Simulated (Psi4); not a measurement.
# GaSiH7O (SMILES [SiH3][OH+][GaH3-]) at SVWN5/6-31G(d) (spherical functions)

What is the energy change on altering one bond length of GaSiH7O at SVWN5/6-31G* (spherical functions)? The job is set up through a Python script.

Program for the calculation: Psi4 1.11.

7 further runs of the same task are left out: 4 that didn't finish, 3 set aside as unsound or not needed. Runs told in other sessions of the task aren't counted.

**1. The molecule**

GaSiH7O has 10 atoms, charge 0, and is taken as a singlet. As SMILES, `[SiH3][OH+][GaH3-]`. Geometry: relaxed at PBE0-D4/def2-TZVP.

Bond lengths: Si1–O2 1.685 Å, O2–Ga3 2.176 Å, Si1–H4 1.485 Å, Si1–H5 1.480 Å, Si1–H6 1.475 Å, O2–H7 0.960 Å, Ga3–H8 1.571 Å, Ga3–H9 1.583 Å, Ga3–H10 1.578 Å. Some angles: Si1–O2–Ga3 118.1°, Si1–O2–H7 117.7°, Ga3–O2–H7 112.1°, O2–Si1–H4 106.7°, O2–Si1–H5 110.5°, O2–Si1–H6 105.9°, O2–Ga3–H8 100.1°, O2–Ga3–H9 92.2°, O2–Ga3–H10 95.6°, H4–Si1–H5 110.0°.

**2. Energy and forces at SVWN5/6-31G(d) (spherical functions)**

File gah7osi.xyz:

```xyz
10
GaH7OSi
Si    -0.484700     0.680100    -1.289300
O     -0.772200    -0.233700     0.097500
Ga     0.882100    -0.551000     1.475200
H     -1.767100     0.740000    -2.035000
H      0.556000     0.040700    -2.124900
H     -0.069600     2.013200    -0.814500
H     -1.323900    -1.014800     0.010100
H      0.306600     0.146600     2.760300
H      1.885600     0.253500     0.552600
H      0.870300    -2.125600     1.370900
```

File gah7osi.py:

```python
import psi4

psi4.set_memory('2200 MB')
psi4.set_num_threads(1)
psi4.set_output_file('gah7osi.out', False)

with open('gah7osi.xyz') as f:
    atoms = ''.join(f.readlines()[2:])
molecule = psi4.geometry('0 1\n' + atoms + 'symmetry c1')

psi4.set_options({
    'basis': '6-31G*',
    'puream': True,
    'e_convergence': 1e-09,
    'd_convergence': 1e-08,
    'scf_type': 'pk',
    'dft_radial_points': 99,
    'dft_spherical_points': 590,
})

E = psi4.gradient('scf', dft_functional={"name": "SVWN5", "x_functionals": {"LDA_X": {}}, "c_functionals": {"LDA_C_VWN": {}}})
print('gradient / Eh bohr^-1')
print(E.np.round(6))
```

Run with:

```console
$ python gah7osi.py
```

gah7osi.out:

```text
[...]
  Running in c1 symmetry.
[...]
  Nuclear repulsion =  256.165787413938233
[...]
  Multiplicity = 1
[...]
  Nalpha       = 30
  Nbeta        = 30
[...]
    Number of basis functions: 78
[...]
   @RKS iter   1: -2286.38408348108442   -1.13721e+00   3.99997e-02 DIIS/ADIIS
[...]
   @RKS iter  13: -2288.68529631361389   -9.09495e-13   5.35731e-09 DIIS
[...]
  @RKS Final Energy: -2288.68529631361389
   => Energetics <=
    Nuclear Repulsion Energy =            256.1657874139382329
    One-Electron Energy =               -3702.4492979855021986
    Two-Electron Energy =                1259.8299377645794266
    DFT Exchange-Correlation Energy =    -102.2317235066295353
    Empirical Dispersion Energy =           0.0000000000000000
    VV10 Nonlocal Energy =                  0.0000000000000000
    Total Energy =                      -2288.6852963136138897
[...]
 Multipole Moments:
 ------------------------------------------------------------------------------------
     Multipole            Electronic (a.u.)      Nuclear  (a.u.)        Total (a.u.)
 ------------------------------------------------------------------------------------
 L = 1.  Multiply by 2.5417464519 to convert [e a0] to [Debye]
 Dipole X            :          4.3784003           -5.3705368           -0.9921366
 Dipole Y            :         -3.6928008            3.6780657           -0.0147351
 Dipole Z            :          8.8418349           -9.9690827           -1.1272478
 Magnitude           :                                                    1.5017456
[...]
  -Total Gradient:
     Atom            X                  Y                   Z
    ------   -----------------  -----------------  -----------------
       1       -0.002991249937     0.000627922561    -0.000375231408
       2       -0.010871248663    -0.010773386839    -0.011677490863
       3        0.004804963672    -0.001347540704     0.005377534385
       4        0.005010158967    -0.000386619669     0.002910806006
       5       -0.004252851905     0.001891129061     0.004198394236
       6       -0.001443364696    -0.005157462944    -0.001718673102
       7        0.009243436157     0.015140521752     0.000780918710
       8        0.000436325073    -0.000211529449    -0.000270071714
       9       -0.000095367056    -0.000215638494     0.000542816074
      10        0.000159293615     0.000450297243     0.000232760575
[...]
```

On the terminal:

```text
gradient / Eh bohr^-1
[[-2.9910e-03  6.2800e-04 -3.7500e-04]
 [-1.0871e-02 -1.0773e-02 -1.1677e-02]
 [ 4.8050e-03 -1.3480e-03  5.3780e-03]
 [ 5.0100e-03 -3.8700e-04  2.9110e-03]
 [-4.2530e-03  1.8910e-03  4.1980e-03]
 [-1.4430e-03 -5.1570e-03 -1.7190e-03]
 [ 9.2430e-03  1.5141e-02  7.8100e-04]
 [ 4.3600e-04 -2.1200e-04 -2.7000e-04]
 [-9.5000e-05 -2.1600e-04  5.4300e-04]
 [ 1.5900e-04  4.5000e-04  2.3300e-04]]
```

Run time: 12 s. Hardware: 1 thread of Intel Xeon 6975P-C (Granite Rapids), shared host; peak memory 0.57 GiB.

**3. The distorted shape at the same level**

File gah7osi.xyz:

```xyz
10
GaH7OSi
Si    -0.816792    -0.386419    -1.669154
O     -1.104292    -1.300219    -0.282354
Ga     0.550008    -1.617519     1.095346
H     -2.099192    -0.326519    -2.414854
H      0.223908    -1.025819    -2.504754
H     -0.069600     2.013200    -0.814500
H     -1.655992    -2.081319    -0.369754
H     -0.025492    -0.919919     2.380446
H      1.553508    -0.813019     0.172746
H      0.538208    -3.192119     0.991046
```

File gah7osi.py:

```python
import psi4

psi4.set_memory(2200000000)
psi4.set_num_threads(1)
psi4.core.set_output_file('psi4.out', False)

with open('gah7osi.xyz') as f:
    atoms = ''.join(f.readlines()[2:])
geom = psi4.geometry('0 1\n' + atoms + 'symmetry c1')

options = {'basis': '6-31G*', 'reference': 'rks', 'puream': True, 'e_convergence': 1e-09, 'd_convergence': 1e-08, 'scf_type': 'pk', 'dft_radial_points': 99, 'dft_spherical_points': 590}
psi4.set_options(options)

e, wfn = psi4.gradient('scf', dft_functional={"name": "SVWN5", "x_functionals": {"LDA_X": {}}, "c_functionals": {"LDA_C_VWN": {}}}, return_wfn=True)
print('gradient / Eh bohr^-1')
print(e.np.round(6))
print(f'energy = {wfn.energy():.10f} Eh')
```

Run with:

```console
$ python gah7osi.py
```

psi4.out:

```text
[...]
  Running in c1 symmetry.
[...]
  Nuclear repulsion =  252.604080951678867
[...]
  Multiplicity = 1
[...]
  Nalpha       = 30
  Nbeta        = 30
[...]
    Number of basis functions: 78
[...]
   @RKS iter   1: -2286.18912951315906   -1.09193e+00   4.01431e-02 DIIS/ADIIS
[...]
   @RKS iter  14: -2288.56977139281207   -1.27329e-11   9.16023e-09 DIIS
[...]
  @RKS Final Energy: -2288.56977139281207
   => Energetics <=
    Nuclear Repulsion Energy =            252.6040809516788670
    One-Electron Energy =               -3694.7766429293833426
    Two-Electron Energy =                1255.6821616681975229
    DFT Exchange-Correlation Energy =    -102.0793710833050625
    Empirical Dispersion Energy =           0.0000000000000000
    VV10 Nonlocal Energy =                  0.0000000000000000
    Total Energy =                      -2288.5697713928120720
[...]
 Multipole Moments:
 ------------------------------------------------------------------------------------
     Multipole            Electronic (a.u.)      Nuclear  (a.u.)        Total (a.u.)
 ------------------------------------------------------------------------------------
 L = 1.  Multiply by 2.5417464519 to convert [e a0] to [Debye]
 Dipole X            :          3.9786393           -5.0593368           -1.0806975
 Dipole Y            :         -5.0815148            4.6774899           -0.4040249
 Dipole Z            :          8.4119211           -9.6131253           -1.2012042
 Magnitude           :                                                    1.6655434
[...]
  -Total Gradient:
     Atom            X                  Y                   Z
    ------   -----------------  -----------------  -----------------
       1       -0.014692831432    -0.040050012763    -0.018378614740
       2       -0.013972471375    -0.014416309299    -0.007188252464
       3        0.002518397208    -0.001799487691     0.003844021454
       4        0.005762320054    -0.002993473075     0.001810852161
       5       -0.007161263760    -0.000380976079     0.002551024382
       6        0.013896438971     0.043101527317     0.015981585815
       7        0.012005570108     0.015851275627     0.000198549889
       8        0.000571970985    -0.000095724926     0.000041433122
       9        0.000355583704     0.000119985580     0.000622501463
      10        0.000705123421     0.000667313306     0.000500470873
[...]
```

Standard output:

```text
gradient / Eh bohr^-1
[[-1.4693e-02 -4.0050e-02 -1.8379e-02]
 [-1.3972e-02 -1.4416e-02 -7.1880e-03]
 [ 2.5180e-03 -1.7990e-03  3.8440e-03]
 [ 5.7620e-03 -2.9930e-03  1.8110e-03]
 [-7.1610e-03 -3.8100e-04  2.5510e-03]
 [ 1.3896e-02  4.3102e-02  1.5982e-02]
 [ 1.2006e-02  1.5851e-02  1.9900e-04]
 [ 5.7200e-04 -9.6000e-05  4.1000e-05]
 [ 3.5600e-04  1.2000e-04  6.2300e-04]
 [ 7.0500e-04  6.6700e-04  5.0000e-04]]
energy = -2288.5697713928 Eh
```

Run time: 13 s. Hardware: 1 thread of Intel Xeon 6975P-C (Granite Rapids), shared host; peak memory 0.57 GiB.

**4. What came out**

At SVWN5/6-31G* (spherical functions):

```
                                                          quantity           value
                                         first shape: total energy  -2288.68530 Eh
                                        first shape: dipole moment          3.82 D
                                          first shape: HOMO energy        -6.48 eV
                                          first shape: LUMO energy        -1.75 eV
                                        first shape: HOMO–LUMO gap         4.73 eV
                             first shape: largest force on an atom      0.990 eV/Å
                                     distorted shape: total energy  -2288.56977 Eh
                                    distorted shape: dipole moment          4.23 D
                                      distorted shape: HOMO energy        -6.40 eV
                                      distorted shape: LUMO energy        -3.76 eV
                                    distorted shape: HOMO–LUMO gap         2.64 eV
                         distorted shape: largest force on an atom      2.469 eV/Å
energy change with the Si1–H6 bond stretched from 1.475 to 2.655 Å        3.144 eV
```

**Reading.** With the Si1–H6 bond stretched from 1.475 to 2.655 Å the energy rises by 3.14 eV (303 kJ/mol). The first shape isn't relaxed at this level, so the change isn't measured from a minimum. A restricted reference can't describe the breaking bond well at this length. The largest force (first shape) is 0.99 eV/Å: the shape isn't a stationary point for this species at this level.
